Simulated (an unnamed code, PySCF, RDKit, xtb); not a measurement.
**Solving GeSiNH2, step by step**

Task: start from the formula GeSiNH2 (odd number of electrons), draw up candidate structures, narrow them down in stages, and characterise the one that lies lowest at 1000 K.

The funnel: GFN2-xTB relaxations, single points with a density functional, relaxations at PBE0-D3(BJ)/def2-SVP, harmonic vibrations, and a last energy at a higher level. All values are calculated.

3 further runs of the same task are left out: 3 set aside as unsound or not needed.

### Step 1. Candidates

All bonding patterns within simple valence rules are listed by program: one Lewis structure each, at most two rings and one unusual centre or charged pair. O–O, O–halogen and N–halogen bonds and N–N–N chains are not drawn. That gives 19 candidates.

c017 [N]=[GeH][SiH]; c068 [N]1=[Si][GeH2]1; c104 [N]1=[GeH][SiH]1; c109 N#[Si][GeH2]; c188 [NH][GeH]=[Si]; c308 [NH]1[Si]=[GeH]1; c395 [Si]=[N][GeH2]; c449 N[Si]#[Ge]; c482 [NH2+]1[Si-]=[Ge]1; c545 N=[Si]=[GeH]; c605 [NH][SiH]=[Ge]; c608 [SiH2-][N+]#[Ge]; c771 [N]#[Ge][SiH2]; c797 [NH]=[Ge]=[SiH]; c810 [N]=[SiH][GeH]; c857 [NH]1[SiH]=[Ge]1; c895 [NH2][Ge]#[Si]; c961 [N]1=[Ge][SiH2]1; c980 [SiH][N]=[GeH].

Candidates are built by distance geometry, with a force field where one applies, in up to four conformers (letters a to d). 16 starts with atoms placed at random are added, to find patterns that the rules miss.

### Step 2. First filter: tight binding

All 35 starts are relaxed the same way. One of them, c326 (atoms placed at random), in full:

File start.xyz:

```xyz
5
c326
Ge     0.778830     0.128070    -1.218260
N      0.017850     0.421510     0.288690
Si    -0.476500    -1.749150    -0.394460
H     -0.245190     1.463680    -0.424870
H      0.204650    -1.511940     0.638330
```

Launch:

```bash
xtb start.xyz --gfn 2 --opt --uhf 1
```

The program printed (excerpt; [...] marks lines left out):

```text
* xtb version 6.7.1
[...]
          :  # basis functions                  26          :
[...]
          :  # electrons                        15          :
[...]
          :  Hamiltonian                  GFN2-xTB          :
[...]
          :  net charge                          0          :
          :  unpaired electrons                  1          :
[...]
   *** convergence criteria satisfied after 20 iterations ***
[...]
   *** GEOMETRY OPTIMIZATION CONVERGED AFTER 19 ITERATIONS ***
[...]
   *** convergence criteria satisfied after 3 iterations ***
[...]
         ::                     SUMMARY                     ::
         :::::::::::::::::::::::::::::::::::::::::::::::::::::
         :: total energy              -7.552252836823 Eh    ::
         :: gradient norm              0.000165047723 Eh/a0 ::
         :: HOMO-LUMO gap              0.857643692161 eV    ::
         ::.................................................::
         :: SCC energy                -7.598946917065 Eh    ::
         :: -> isotropic ES            0.013313126672 Eh    ::
         :: -> anisotropic ES         -0.003526649502 Eh    ::
         :: -> anisotropic XC         -0.002778997496 Eh    ::
         :: -> dispersion             -0.003391002603 Eh    ::
         :: repulsion energy           0.046694080242 Eh    ::
         :: add. restraining           0.000000000000 Eh    ::
         :: total charge               0.000000000000 e     ::
         :::::::::::::::::::::::::::::::::::::::::::::::::::::
[...]
         8        1.0000           -0.2519049              -6.8547 (HOMO)
         9                         -0.2203871              -5.9970 (LUMO)
[...]
     #   Z          covCN         q      C6AA      α(0)
     1  32          1.737     0.181   252.688    33.228
     2   7          2.511    -0.464    32.276     8.437
     3  14          2.625     0.306   183.978    29.780
     4   1          0.860     0.109     1.717     2.052
     5   1          0.905    -0.132     6.861     4.098
[...]
     #   Z sym  total        # sym  WBO       # sym  WBO       # sym  WBO
 ---------------------------------------------------------------------------
     1  32      2.427 --     2      1.438     3      0.902
     2   7      3.328 --     1      1.438     4      0.951     3      0.919
     3  14      2.730 --     2      0.919     1      0.902     5      0.896
     4   1      0.988 --     2      0.951
     5   1      0.981 --     3      0.896
 ---------------------------------------------------------------------------
[...]
molecular dipole:
                 x           y           z       tot (Debye)
 q only:        0.147      -0.476      -0.684
   full:        0.599       0.393      -0.413       2.102
molecular quadrupole (traceless):
[...]
          | TOTAL ENERGY               -7.552252836823 Eh   |
          | GRADIENT NORM               0.000165047723 Eh/α |
          | HOMO-LUMO GAP               0.857643692161 eV   |
           -------------------------------------------------
[...]
```

### Step 3. Distinct minima at GFN2-xTB

35 of the 35 relaxations converged; 19 ended on a minimum already found. 16 distinct structures remain:

```tsv
label	start	SMILES after	spin	energy (kcal/mol)	note
c608a	drawn and random	[SiH2][N][Ge] ‡	doublet	0.0	
c536	random and drawn	N=[Si]=[GeH]	doublet	14.9	
c194	random and drawn	[NH]1[Si][GeH]1 ‡	doublet	16.5	
c326	random and drawn	[NH]1[SiH][Ge]1 ‡	doublet	20.1	
c980a	drawn and random	[SiH][N]=[GeH]	doublet	21.9	
c017a	drawn	[SiH][N]=[GeH]	doublet	22.3	bonds changed
c857a	drawn	[NH]1[SiH]=[Ge]1	doublet	24.6	
c580	random and drawn	[Si]=[N][GeH2]	doublet	29.6	
c605a	drawn	[NH][SiH][Ge] ‡	doublet	34.0	
c449a	drawn	N[Si]#[Ge]	doublet	35.7	
c895a	drawn and random	[NH2][Ge][Si] ‡	doublet	37.9	
c482a	drawn	[NH2]1[Si][Ge]1 ‡	doublet	38.9	
c109a	drawn	N#[Si][GeH2]	doublet	41.3	
c188a	drawn	[NH][GeH][Si] ‡	doublet	59.5	
c771a	drawn	[N]#[Ge][SiH2]	doublet	61.9	
c514	random	[NH][GeH][Si] ‡	doublet	62.2
```

‡ marks the bonded skeleton alone, with all bonds drawn single: no Lewis structure was assigned that passes a check against the bond lengths.

GFN2-xTB has no spin polarisation, so it can't rank spin states and is rough for open shells.

### Step 4. Second filter: single points

A choice of the minima (the low ones first, few conformers of a pattern, up to a cap) and the lowest that fell apart get a single point at r2SCAN-D4/def2-SVP on the tight-binding geometry, and one at HF/STO-3G for comparison. The first, c608a:

File input.yaml:

```yaml
crystal:
  periodic: [false, false, false]
  atoms:
    - symbol: Ge
      position_ang: [-0.858189, 2.344339, 1.136464]
    - symbol: "N"
      position_ang: [-0.638310, 1.014168, 0.107843]
    - symbol: Si
      position_ang: [-0.427854, -0.322186, -0.842074]
    - symbol: H
      position_ang: [-1.529436, -0.851098, -1.623578]
    - symbol: H
      position_ang: [0.901693, -0.844869, -1.093566]
basis:
  gaussian: {orbitals: def2-SVP}
hamiltonian: {xc: {name: r2SCAN}, dispersion: d4}
scf: {lower_state_search: "off"}
magnetization: {spin_polarized: true, initial_magnetization: 1}
```

Launch:

```bash
dft run input.yaml --threads 1 --pin off --max-ram 2610MiB --events-out events.jsonl --progress --plain --runs-dir runs
```

The program printed (excerpt; [...] marks lines left out):

```text
Warning: RAYON_NUM_THREADS=1 ignored (pool sized by the plan → 1); use --threads N
Functional definition: r2SCAN
  name "r2SCAN"
[...]
835 factors; their error is unknown
[...]
mean field -65904.71946023 eV, -2421.9537683403 hartree, gradient 5.2e-6 eV, S^2 0.780404; 0 other end points of the search recorded, 0 dependent functions left out
reference -65904.71947099 eV, -2421.9537687357 hartree; 28, 27 occupied and 46, 47 virtual orbitals, 835 factors
Total energy: -65904.74754599 eV, -2421.9548004729 hartree
Checks for a lower state left out: stability, starts, cluster_reference, orbital_swaps, neighbouring_geometries, increment
```

Run time: 3.9 s. Hardware: 1 thread of Arm Neoverse V1, shared host.

Relative energies in kcal/mol, each column from its lowest structure that stays in one piece:

```tsv
label	SMILES	spin	GFN2-xTB	HF/STO-3G	r2SCAN-D4/def2-SVP
c608a	[SiH2][N][Ge] ‡	doublet	0.0	0.0	0.0
c326	[NH]1[SiH][Ge]1 ‡	doublet	20.1	13.5	6.2
c194	[NH]1[Si][GeH]1 ‡	doublet	16.5	31.1	15.4
c857a	[NH]1[SiH]=[Ge]1	doublet	24.6	34.5	15.6
c536	N=[Si]=[GeH]	doublet	14.9	67.4	21.1
c017a	[SiH][N]=[GeH]	doublet	22.3	27.9	31.7
c980a	[SiH][N]=[GeH]	doublet	21.9	39.3	32.1
```

‡ marks the bonded skeleton alone, with all bonds drawn single: no Lewis structure was assigned that passes a check against the bond lengths.

### Step 5. Refinement at PBE0-D3(BJ)/def2-SVP

4 candidates are relaxed at PBE0-D3(BJ)/def2-SVP (chosen among the lowest in one piece). The first, c608a:

File input.yaml:

```yaml
crystal:
  periodic: [false, false, false]
  atoms:
    - {symbol: Ge, position_ang: [-0.858189, 2.344339, 1.136464]}
    - {symbol: "N", position_ang: [-0.638310, 1.014168, 0.107843]}
    - {symbol: Si, position_ang: [-0.427854, -0.322186, -0.842074]}
    - {symbol: H, position_ang: [-1.529436, -0.851098, -1.623578]}
    - {symbol: H, position_ang: [0.901693, -0.844869, -1.093566]}
basis:
  gaussian:
    orbitals: def2-SVP
magnetization:
  spin_polarized: true
  initial_magnetization: 1
relax:
  f_tol: 0.003
hamiltonian:
  xc: {name: PBE0}
  dispersion: d3bj
```

Launch:

```bash
dft run input.yaml --threads 1 --pin off --max-ram 2610MiB --events-out events.jsonl --progress --plain --runs-dir runs
```

The program printed (excerpt; [...] marks lines left out):

```text
Warning: RAYON_NUM_THREADS=1 ignored (pool sized by the plan → 1); use --threads N
[...]
Functional definition: PBE0
  name "PBE0"
[...]
776 factors; integrals over basis functions are off by at most 3.3e-4 eV
[...]
mean field -65894.04749916 eV, -2421.5615810045 hartree, gradient 3.9e-5 eV, S^2 0.777494; 2 other end points of the search recorded, 0 dependent functions left out
[...]
reference -65894.04752246 eV, -2421.5615818609 hartree; 28, 27 occupied and 46, 47 virtual orbitals, 776 factors
relax step   1: F+E_penalty+E_count = -65894.15469449 eV  Δ(F+E_penalty+E_count) = +0.000e0 eV  max|allowed force component| = 5.905e-1 eV/Å  Δτ_max = 0.0000 Å  (43 SCF iters, accepted)
[...]
relax step   4: F+E_penalty+E_count = -65894.28458424 eV  Δ(F+E_penalty+E_count) = -5.759e-2 eV  max|allowed force component| = 1.312e0 eV/Å  Δτ_max = 0.0876 Å  (40 SCF iters, accepted)
[...]
776 factors; integrals over basis functions are off by at most 3.2e-4 eV
[...]
mean field -65894.20943544 eV, -2421.5675320532 hartree, gradient 2.8e-5 eV, S^2 0.763130; 1 other end points of the search recorded, 0 dependent functions left out
[...]
reference -65894.20945946 eV, -2421.5675329359 hartree; 28, 27 occupied and 46, 47 virtual orbitals, 776 factors
Total energy: -65894.31722651 eV, -2421.5714933018 hartree
Atom 0 at    -0.843066     2.373193     1.053765 Å, force     0.000010     0.000136     0.000173 eV/Å
Atom 1 at    -0.642026     0.984473     0.138277 Å, force    -0.000004    -0.000061    -0.000276 eV/Å
Atom 2 at    -0.471717    -0.516751    -0.636236 Å, force     0.000056    -0.000316    -0.000296 eV/Å
Atom 3 at    -1.502322    -0.751769    -1.697342 Å, force     0.000230     0.000104     0.000249 eV/Å
Atom 4 at     0.907035    -0.748792    -1.173375 Å, force    -0.000291     0.000138     0.000151 eV/Å
Dipole moment:    -0.035728     0.215880     0.162805 e Å
```

Wall time 54 s (1 thread of Arm Neoverse V1, shared host).

Energy change by step (eV): 0.0000, -0.0479, -0.0723, -0.1299, -0.1563, -0.1613, -0.1617, -0.1622, -0.1625, -0.1619, -0.1625, -0.1625, -0.1625.

After the run. Bond lengths: Ge1–N2 1.675 Å, N2–Si3 1.698 Å, Si3–H4 1.498 Å, Si3–H5 1.498 Å. Angles: Ge1–N2–Si3 173.8°, N2–Si3–H4 113.1°, N2–Si3–H5 113.1°, H4–Si3–H5 110.8°.

### Step 6. After refinement

```tsv
label	spin	r2SCAN-D4/def2-SVP (kcal/mol)	PBE0-D3(BJ)/def2-SVP, relaxed (kcal/mol)	time
c608a	doublet	0.0	0.0	54 s
c326	doublet	6.2	3.7	48 s
c194	doublet	15.4	7.7	71 s
c857a	doublet	15.6	14.0	63 s
```

c608a: Bond lengths: Ge1–N2 1.675 Å, N2–Si3 1.698 Å, Si3–H4 1.498 Å, Si3–H5 1.498 Å. Angles: Ge1–N2–Si3 173.8°, N2–Si3–H4 113.1°, N2–Si3–H5 113.1°, H4–Si3–H5 110.8°.

c326: Bond lengths: Ge1–N2 1.834 Å, Ge1–Si3 2.436 Å, N2–Si3 1.773 Å, N2–H4 1.017 Å, Si3–H5 1.524 Å. Angles: Ge1–N2–Si3 84.9°, N2–Ge1–Si3 46.5°, Ge1–Si3–N2 48.6°, Ge1–N2–H4 134.4°, Si3–N2–H4 140.0°, Ge1–Si3–H5 123.8°, N2–Si3–H5 107.6°.

c194: Bond lengths: Ge1–N2 1.967 Å, N2–Si3 1.678 Å, N2–H4 1.017 Å, Ge1–H5 1.592 Å. Angles: Ge1–N2–Si3 87.4°, Ge1–N2–H4 133.8°, Si3–N2–H4 137.7°, N2–Ge1–H5 96.2°. A long bond or contact: Ge1–Si3 2.528 Å.

c857a: Bond lengths: Ge1–Si3 2.335 Å, N2–Si3 1.666 Å, N2–H4 1.012 Å, Si3–H5 1.509 Å. Angles: Ge1–Si3–N2 59.7°, Ge1–Si3–H5 177.1°, N2–Si3–H5 117.4°, Si3–N2–H4 147.0°. A long bond or contact: Ge1–N2 2.074 Å.

### Step 7. Harmonic analysis of the finalists

The lowest few in one piece go on as finalists (c857a drops out). Harmonic vibrations at PBE0-D3(BJ)/def2-SVP test each finalist and give the zero-point energy and the thermal terms. The first, c608a:

File input.yaml:

```yaml
crystal:
  periodic: [false, false, false]
  atoms:
    - {symbol: Ge, position_ang: [-0.843066, 2.373193, 1.053765]}
    - {symbol: N, position_ang: [-0.642026, 0.984473, 0.138277]}
    - {symbol: Si, position_ang: [-0.471717, -0.516751, -0.636236]}
    - {symbol: H, position_ang: [-1.502322, -0.751769, -1.697342]}
    - {symbol: H, position_ang: [0.907035, -0.748792, -1.173375]}
basis:
  gaussian:
    orbitals: def2-SVP
scf:
  lower_state_search: off
magnetization:
  spin_polarized: true
  initial_magnetization: 1
hamiltonian:
  xc: {name: PBE0}
  dispersion: d3bj
phonons: {}
```

Launch:

```bash
dft run input.yaml --threads 1 --pin off --max-ram 2610MiB --events-out events.jsonl --progress --plain --runs-dir runs
```

The program printed (excerpt; [...] marks lines left out):

```text
Warning: RAYON_NUM_THREADS=1 ignored (pool sized by the plan → 1); use --threads N
[... 2 set-up lines as earlier in the session ...]
[...]
778 factors; integrals over basis functions are off by at most 3.1e-4 eV
[...]
mean field -65894.20943548 eV, -2421.5675320545 hartree, gradient 3.9e-6 eV, S^2 0.763130; 0 other end points of the search recorded, 0 dependent functions left out
[...]
reference -65894.20945950 eV, -2421.5675329373 hartree; 28, 27 occupied and 46, 47 virtual orbitals, 778 factors
[...]
778 factors; integrals over basis functions are off by at most 3.1e-4 eV
mean field -65894.20942864 eV, -2421.5675318033 hartree, gradient 1.9e-6 eV, S^2 0.763100; 0 other end points of the search recorded, 0 dependent functions left out
[...]
reference -65894.20945267 eV, -2421.5675326861 hartree; 28, 27 occupied and 46, 47 virtual orbitals, 778 factors
[...]
778 factors; integrals over basis functions are off by at most 3.1e-4 eV
[...]
reference -65894.20945274 eV, -2421.5675326890 hartree; 28, 27 occupied and 46, 47 virtual orbitals, 778 factors
Total energy: -65894.31722655 eV, -2421.5714933033 hartree
Atom 0 at    -0.843066     2.373193     1.053765 Å, force     0.000018     0.000146     0.000185 eV/Å
Atom 1 at    -0.642026     0.984473     0.138277 Å, force    -0.000014    -0.000083    -0.000294 eV/Å
Atom 2 at    -0.471717    -0.516751    -0.636236 Å, force     0.000043    -0.000304    -0.000299 eV/Å
Atom 3 at    -1.502322    -0.751769    -1.697342 Å, force     0.000240     0.000104     0.000259 eV/Å
Atom 4 at     0.907035    -0.748792    -1.173375 Å, force    -0.000287     0.000137     0.000149 eV/Å
Dipole moment:    -0.035728     0.215878     0.162804 e Å
Vibrations: 146.54 186.43 485.17 606.89 688.65 928.73 1195.21 2184.51 2209.29 cm⁻¹, zero-point energy 0.535080 eV
Checks for a lower state left out: stability, starts, cluster_reference, orbital_swaps, neighbouring_geometries, increment
```

It took 71 s on 1 thread of Arm Neoverse V1, shared host.

### Step 8. Zero-point energy and free-energy terms

At 1000 K and 1 atm, ideal gas, rigid rotor and harmonic oscillator:

```tsv
label	SMILES	spin	point group	lowest mode (cm⁻¹)	zero-point (kcal/mol)	G − E (kcal/mol)
c608a	[SiH2][N][Ge] ‡	doublet	Cs	147	12.3	-65.5
c326	[NH]1[SiH][Ge]1 ‡	doublet	C1	278	14.3	-63.3
c194	[NH]1[Si][GeH]1 ‡	doublet	C1	216	13.7	-65.0
```

Chiral structures get −RT ln 2 for their mirror image.

‡ marks the bonded skeleton alone, with all bonds drawn single: no Lewis structure was assigned that passes a check against the bond lengths.

### Step 9. Energies at the top level

Each finalist gets a single point at CCSD(T)/def2-SVP + MP2/def2-TZVPP - MP2/def2-SVP.

c608a, CCSD(T)/def2-SVP:

File input.yaml:

```yaml
crystal:
  periodic: [false, false, false]
  atoms:
    - symbol: Ge
      position_ang: [-0.843066, 2.373193, 1.053765]
    - symbol: "N"
      position_ang: [-0.642026, 0.984473, 0.138277]
    - symbol: Si
      position_ang: [-0.471717, -0.516751, -0.636236]
    - symbol: H
      position_ang: [-1.502322, -0.751769, -1.697342]
    - symbol: H
      position_ang: [0.907035, -0.748792, -1.173375]
basis:
  gaussian:
    orbitals: def2-SVP
magnetization:
  spin_polarized: true
  initial_magnetization: 1
correlation:
  method: ccsd_t
  frozen_orbitals: {Ge: 9, Si: 5, H: 0, "N": 1}
scf:
  omitted_lower_state_checks: [cluster_reference]
```

Launch:

```bash
dft run input.yaml --threads 1 --pin off --max-ram 2610MiB --events-out events.jsonl --progress --plain --runs-dir runs
```

The program printed (excerpt; [...] marks lines left out):

```text
Warning: RAYON_NUM_THREADS=1 ignored (pool sized by the plan → 1); use --threads N
Functional definition: HF
  name "HF"
[...]
726 factors; integrals over basis functions are off by at most 1.0e-3 eV
[...]
mean field -65837.47189428 eV, -2419.4824658736 hartree, gradient 7.9e-6 eV, S^2 0.888375; 6 other end points of the search recorded, 0 dependent functions left out
15 core orbitals not correlated: weight in the atoms' cores, before any rotation towards them, 1.000 or more for the frozen orbitals, at most 0.000 for the correlated occupied ones
reference -65837.47189428 eV, -2419.4824658736 hartree; 13, 12 occupied and 46, 47 virtual orbitals, 726 factors
second order -12.33907428 eV of doubles, -0.00000000 eV of singles
cycle   1  -12.09273620 eV  change    2.5e-1 eV  update   1.4e-1
[...]
cycle  14  -12.85644718 eV  change    1.6e-5 eV  update   1.2e-5
perturbative correction -0.53686858 eV, -0.0197295563 hartree
Total energy: -65850.86521004 eV, -2419.9746611493 hartree
Checks for a lower state left out: cluster_reference
```

It took 14 s on 1 thread of Arm Neoverse V1, shared host.

### Step 10. c608a at MP2/def2-TZVPP

File input.yaml:

```yaml
basis:
  gaussian: {orbitals: def2-TZVPP}
crystal:
  periodic: [false, false, false]
  atoms:
    - {symbol: Ge, position_ang: [-0.843066, 2.373193, 1.053765]}
    - {symbol: "N", position_ang: [-0.642026, 0.984473, 0.138277]}
    - {symbol: Si, position_ang: [-0.471717, -0.516751, -0.636236]}
    - {symbol: H, position_ang: [-1.502322, -0.751769, -1.697342]}
    - {symbol: H, position_ang: [0.907035, -0.748792, -1.173375]}
correlation: {method: mp2, frozen_orbitals: {Ge: 9, Si: 5, H: 0, "N": 1}}
total_charge: 0
magnetization: {spin_polarized: true, initial_magnetization: 1}
```

Launch:

```bash
dft run input.yaml --threads 1 --pin off --max-ram 2610MiB --events-out events.jsonl --progress --plain --runs-dir runs
```

The program printed (excerpt; [...] marks lines left out):

```text
Warning: RAYON_NUM_THREADS=1 ignored (pool sized by the plan → 1); use --threads N
[... 2 set-up lines as earlier in the session ...]
[...]
918 factors; integrals over basis functions are off by at most 7.7e-4 eV
[...]
mean field -65849.33737336 eV, -2419.9185141870 hartree, gradient 1.5e-6 eV, S^2 0.850994; 7 other end points of the search recorded, 0 dependent functions left out
15 core orbitals not correlated: weight in the atoms' cores, before any rotation towards them, 1.000 or more for the frozen orbitals, at most 0.000 for the correlated occupied ones
reference -65849.33737336 eV, -2419.9185141870 hartree; 13, 12 occupied and 121, 122 virtual orbitals, 918 factors
second order -14.45216649 eV of doubles, -0.00000000 eV of singles
Total energy: -65863.78953984 eV, -2420.4496215093 hartree
```

Run time: 23 s. Hardware: 1 thread of Arm Neoverse V1, shared host.

### Step 11. c326 at CCSD(T)/def2-SVP

File input.yaml:

```yaml
crystal:
  periodic: [false, false, false]
  atoms:
    - {symbol: Ge, position_ang: [1.078049, 0.105673, -1.698757]}
    - {symbol: N, position_ang: [-0.121185, 0.452101, -0.355757]}
    - {symbol: Si, position_ang: [-0.339193, -1.306864, -0.310230]}
    - {symbol: H, position_ang: [-0.382615, 1.283420, 0.168417]}
    - {symbol: H, position_ang: [0.044585, -1.782160, 1.085757]}
basis:
  gaussian: {orbitals: def2-SVP}
magnetization: {spin_polarized: true, initial_magnetization: 1}
correlation: {method: ccsd_t, frozen_orbitals: {Ge: 9, Si: 5, H: 0, "N": 1}}
scf: {omitted_lower_state_checks: [cluster_reference]}
```

Launch:

```bash
dft run input.yaml --threads 1 --pin off --max-ram 2610MiB --events-out events.jsonl --progress --plain --runs-dir runs
```

The program printed (excerpt; [...] marks lines left out):

```text
Warning: RAYON_NUM_THREADS=1 ignored (pool sized by the plan → 1); use --threads N
[... 2 set-up lines as earlier in the session ...]
[...]
730 factors; integrals over basis functions are off by at most 9.0e-4 eV
[...]
mean field -65836.95868540 eV, -2419.4636057950 hartree, gradient 2.5e-6 eV, S^2 0.813013; 4 other end points of the search recorded, 0 dependent functions left out
15 core orbitals not correlated: weight in the atoms' cores, before any rotation towards them, 1.000 or more for the frozen orbitals, at most 0.000 for the correlated occupied ones
reference -65836.95868540 eV, -2419.4636057950 hartree; 13, 12 occupied and 46, 47 virtual orbitals, 730 factors
second order -12.37321150 eV of doubles, -0.00000000 eV of singles
cycle   1  -12.29293818 eV  change    8.0e-2 eV  update   1.2e-1
[...]
cycle  15  -12.93134881 eV  change    4.1e-6 eV  update   1.0e-5
perturbative correction -0.52332974 eV, -0.0192320131 hartree
Total energy: -65850.41336394 eV, -2419.9580561116 hartree
Checks for a lower state left out: cluster_reference
```

Run time: 13 s. Hardware: 1 thread of Arm Neoverse V1, shared host.

(Part 1 of 2 ends here.)
